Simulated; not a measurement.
# CCSD/def2-SVP run of C4H5N (pyrrole)

What is the electronic atomisation energy of C4H5N (pyrrole) at CCSD/def2-SVP? 

The calculation is run with an electronic-structure code.

51 further runs of the same task are left out: 51 set aside as unsound or not needed.

**1. The structure to begin with**

The species is C4H5N (10 atoms), meant as a singlet with charge 0. SMILES: `c1cc[nH]c1`. The coordinates come from a PBE0-D4/def2-TZVP relaxation.

Bond lengths: C1–C2 1.417 Å, C2–C3 1.371 Å, C3–N4 1.363 Å, C1–C5 1.371 Å, N4–C5 1.363 Å, C1–H6 1.079 Å, C2–H7 1.079 Å, C3–H8 1.078 Å, N4–H9 1.003 Å, C5–H10 1.078 Å. Some angles: C1–C2–C3 107.3°, C2–C1–C5 107.3°, C2–C3–N4 107.7°, C3–N4–C5 110.0°, C1–C5–N4 107.7°, C1–C2–H7 126.9°, C3–C2–H7 125.7°, C2–C1–H6 126.9°, C5–C1–H6 125.7°, C2–C3–H8 131.0°.

**2. A single-point energy at CCSD/def2-SVP**

File input.yaml:

```yaml
crystal:
  periodic: [false, false, false]
  atoms:
    - {symbol: C, position_ang: [0.384600, 0.594100, -0.956400]}
    - {symbol: C, position_ang: [0.750200, -0.724400, -0.589800]}
    - {symbol: C, position_ang: [0.090300, -1.022300, 0.574600]}
    - {symbol: "N", position_ang: [-0.655400, 0.066100, 0.918400]}
    - {symbol: C, position_ang: [-0.486100, 1.056300, -0.003400]}
    - {symbol: H, position_ang: [0.721300, 1.143400, -1.821400]}
    - {symbol: H, position_ang: [1.421500, -1.381800, -1.119400]}
    - {symbol: H, position_ang: [0.092400, -1.914300, 1.179700]}
    - {symbol: H, position_ang: [-1.241900, 0.129000, 1.729700]}
    - {symbol: H, position_ang: [-0.993800, 2.002600, 0.090700]}
basis:
  gaussian: {orbitals: def2-SVP}
scf: {omitted_lower_state_checks: [cluster_reference, increment]}
accuracy: high
correlation: {method: ccsd, frozen_orbitals: {C: 1, H: 0, "N": 1}}
```

The run is started by

```console
$ dft run input.yaml --threads 1 --pin off --max-ram 3480MiB --events-out events.jsonl --progress --plain --runs-dir runs
```

Output:

```text
Warning: RAYON_NUM_THREADS=1 ignored (pool sized by the plan → 1); use --threads N
Functional definition: HF
  name "HF"
  exchange = exact_x
  correlation = 0
these checks for a lower state are left out or cut short: cluster_reference, increment
2336 factors; integrals over basis functions are off by at most 3.3e-9 eV
mean field evaluation 1: about -5675.1455 eV, gradient 3.1e1 eV
mean field evaluation 2: about -5675.1560 eV, gradient 3.0e1 eV
mean field evaluation 4: about -5677.8882 eV, gradient 3.8e0 eV
mean field evaluation 8: about -5677.9326 eV, gradient 3.6e-4 eV
mean field -5677.93260436 eV, -208.6601745694 hartree, gradient 2.0e-8 eV, S^2 0.000000; 0 other end points of the search recorded, 0 dependent functions left out
5 core orbitals not correlated: weight in the atoms' cores, before any rotation towards them, 1.000 or more for the frozen orbitals, at most 0.000 for the correlated occupied ones
reference -5677.93260436 eV, -208.6601745694 hartree; 13, 13 occupied and 77, 77 virtual orbitals, 2336 factors
second order -18.85488386 eV of doubles, -0.00000000 eV of singles
cycle   1  -19.08147816 eV  change   -2.3e-1 eV  update   9.8e-2
cycle   2  -19.58679054 eV  change   -5.1e-1 eV  update   2.9e-2
cycle   3  -19.69336527 eV  change   -1.1e-1 eV  update   1.3e-2
cycle   4  -19.69025758 eV  change    3.1e-3 eV  update   3.1e-3
cycle   5  -19.69145156 eV  change   -1.2e-3 eV  update   1.3e-3
cycle   6  -19.69156082 eV  change   -1.1e-4 eV  update   4.2e-4
cycle   7  -19.69139669 eV  change    1.6e-4 eV  update   2.0e-4
cycle   8  -19.69140357 eV  change   -6.9e-6 eV  update   7.5e-5
cycle   9  -19.69139792 eV  change    5.6e-6 eV  update   2.0e-5
cycle  10  -19.69139018 eV  change    7.7e-6 eV  update   5.3e-6
cycle  11  -19.69139544 eV  change   -5.3e-6 eV  update   1.9e-6
cycle  12  -19.69139481 eV  change    6.3e-7 eV  update   7.1e-7
cycle  13  -19.69139537 eV  change   -5.7e-7 eV  update   2.4e-7
cycle  14  -19.69139538 eV  change   -1.1e-8 eV  update   1.0e-7
cycle  15  -19.69139529 eV  change    9.0e-8 eV  update   4.2e-8
cycle  16  -19.69139529 eV  change    6.2e-9 eV  update   2.4e-8
cycle  17  -19.69139614 eV  change   -8.5e-7 eV  update   1.4e-7
cycle  18  -19.69139612 eV  change    1.7e-8 eV  update   4.0e-8
cycle  19  -19.69139615 eV  change   -2.4e-8 eV  update   1.3e-8
cycle  20  -19.69139615 eV  change    2.5e-9 eV  update   5.1e-9
cycle  21  -19.69139614 eV  change    4.0e-9 eV  update   2.0e-9
cycle  22  -19.69139614 eV  change   3.5e-10 eV  update  6.4e-10
Total energy: -5697.62400050 eV, -209.3838200303 hartree
Checks for a lower state left out: cluster_reference, increment
```

Run time: 43 s. Hardware: 1 thread of Arm Neoverse N1, shared host; peak memory 0.7 GiB.

**3. The C atom, same level**

File run.yaml:

```yaml
crystal:
  periodic: [false, false, false]
  atoms:
    - {symbol: C, position_ang: [0.000000, 0.000000, 0.000000]}
basis:
  gaussian:
    orbitals: def2-SVP
scf:
  omitted_lower_state_checks: [cluster_reference, increment]
correlation:
  method: ccsd
  frozen_orbitals: {C: 1}
accuracy: high
magnetization:
  spin_polarized: true
  initial_magnetization: 2
```

Run the same way, it converges to -37.71440 Eh (log not shown).

**4. The H atom: a single-point energy at UHF/def2-SVP**

File input.yaml:

```yaml
crystal:
  periodic: [false, false, false]
  atoms:
    - {symbol: H, position_ang: [0.000000, 0.000000, 0.000000]}
basis:
  gaussian: {orbitals: def2-SVP}
magnetization: {spin_polarized: true, initial_magnetization: 1}
hamiltonian: {xc: hf}
accuracy: high
```

The run is started by

```console
$ dft run input.yaml --threads 1 --pin off --max-ram 3480MiB --events-out events.jsonl --progress --plain --runs-dir runs
```

Output:

```text
Warning: RAYON_NUM_THREADS=1 ignored (pool sized by the plan → 1); use --threads N
Functional definition: HF
  name "HF"
  exchange = exact_x
  correlation = 0
15 factors; integrals over basis functions are off by at most 8.9e-10 eV
mean field evaluation 1: about -13.5522 eV, gradient 1.6e0 eV
mean field evaluation 2: about -13.5522 eV, gradient 1.6e0 eV
mean field evaluation 4: about -13.5861 eV, gradient 1.4e-4 eV
mean field evaluation 8: about -13.5861 eV, gradient 3.1e-14 eV
mean field -13.58605754 eV, -0.4992784057 hartree, gradient 4.2e-10 eV, S^2 0.750000; 0 other end points of the search recorded, 0 dependent functions left out
reference -13.58605754 eV, -0.4992784057 hartree; 1, 0 occupied and 4, 5 virtual orbitals, 15 factors
Total energy: -13.58605754 eV, -0.4992784057 hartree
```

Run time: 0.06 s. Hardware: 1 thread of Arm Neoverse N1, shared host.

**5. The N atom, same level**

File job.yaml:

```yaml
crystal:
  periodic: [false, false, false]
  atoms:
    - {symbol: "N", position_ang: [0.000000, 0.000000, 0.000000]}
basis:
  gaussian: {orbitals: def2-SVP}
magnetization: {spin_polarized: true, initial_magnetization: 3}
correlation: {method: ccsd, frozen_orbitals: {"N": 1}}
accuracy: high
scf: {omitted_lower_state_checks: [cluster_reference, increment]}
```

The run is started by

```console
$ dft run job.yaml --threads 1 --pin off --max-ram 3480MiB --events-out events.jsonl --progress --plain --runs-dir runs
```

Output:

```text
Warning: RAYON_NUM_THREADS=1 ignored (pool sized by the plan → 1); use --threads N
Functional definition: HF
  name "HF"
  exchange = exact_x
  correlation = 0
these checks for a lower state are left out or cut short: cluster_reference, increment
95 factors; integrals over basis functions are off by at most 1.5e-9 eV
mean field evaluation 1: about -1478.4820 eV, gradient 3.9e0 eV
mean field evaluation 2: about -1478.4830 eV, gradient 3.9e0 eV
mean field evaluation 4: about -1478.5723 eV, gradient 1.4e-1 eV
mean field evaluation 8: about -1478.5724 eV, gradient 2.2e-5 eV
mean field -1478.57238683 eV, -54.3365330037 hartree, gradient 2.6e-8 eV, S^2 3.756787; 0 other end points of the search recorded, 0 dependent functions left out
1 core orbitals not correlated: weight in the atoms' cores, before any rotation towards them, 1.000 or more for the frozen orbitals, at most 0.000 for the correlated occupied ones
reference -1478.57238683 eV, -54.3365330037 hartree; 4, 1 occupied and 9, 12 virtual orbitals, 95 factors
second order -1.89358628 eV of doubles, -0.00000000 eV of singles
cycle   1  -2.21453018 eV  change   -3.2e-1 eV  update   2.6e-2
cycle   2  -2.29392561 eV  change   -7.9e-2 eV  update   8.3e-3
cycle   3  -2.29848565 eV  change   -4.6e-3 eV  update   2.5e-3
cycle   4  -2.29860898 eV  change   -1.2e-4 eV  update   4.6e-4
cycle   5  -2.29854563 eV  change    6.3e-5 eV  update   8.9e-5
cycle   6  -2.29859671 eV  change   -5.1e-5 eV  update   6.2e-6
cycle   7  -2.29858409 eV  change    1.3e-5 eV  update   9.1e-7
cycle   8  -2.29858665 eV  change   -2.6e-6 eV  update   1.9e-7
cycle   9  -2.29858643 eV  change    2.2e-7 eV  update   2.3e-8
cycle  10  -2.29858640 eV  change    2.5e-8 eV  update   6.8e-9
cycle  11  -2.29858646 eV  change   -5.7e-8 eV  update   1.1e-8
cycle  12  -2.29858647 eV  change   -7.6e-9 eV  update   2.9e-9
cycle  13  -2.29858647 eV  change  -8.5e-11 eV  update  2.8e-10
Total energy: -1480.87097330 eV, -54.4210044984 hartree
Checks for a lower state left out: cluster_reference, increment
```

It took 0.22 s on 1 thread of Arm Neoverse N1, shared host.

**6. Outcome**

Level: CCSD/def2-SVP, 5 core orbitals frozen.

| quantity | value |
| --- | --- |
| molecule: total energy | -209.38382 Eh |
| molecule: correlation energy (5 core orbitals frozen) | -723.6 mEh |
| molecule: T1 diagnostic | 0.011 |
| C atom: total energy | -37.71440 Eh |
| C atom: correlation energy (1 core orbital frozen) | -69.2 mEh |
| C atom: ⟨S²⟩ of the reference determinant | 2.007 |
| C atom: T1 diagnostic | 0.007 |
| H atom: total energy | -0.49928 Eh |
| H atom: ⟨S²⟩ | 0.750 |
| N atom: total energy | -54.42100 Eh |
| N atom: correlation energy (1 core orbital frozen) | -84.5 mEh |
| N atom: ⟨S²⟩ of the reference determinant | 3.757 |
| N atom: T1 diagnostic | 0.004 |
| electronic atomisation energy | 43.779 eV |

In words: Taking the molecule apart into free atoms costs 43.78 eV (1010 kcal/mol), before zero-point energy and without spin-orbit coupling.
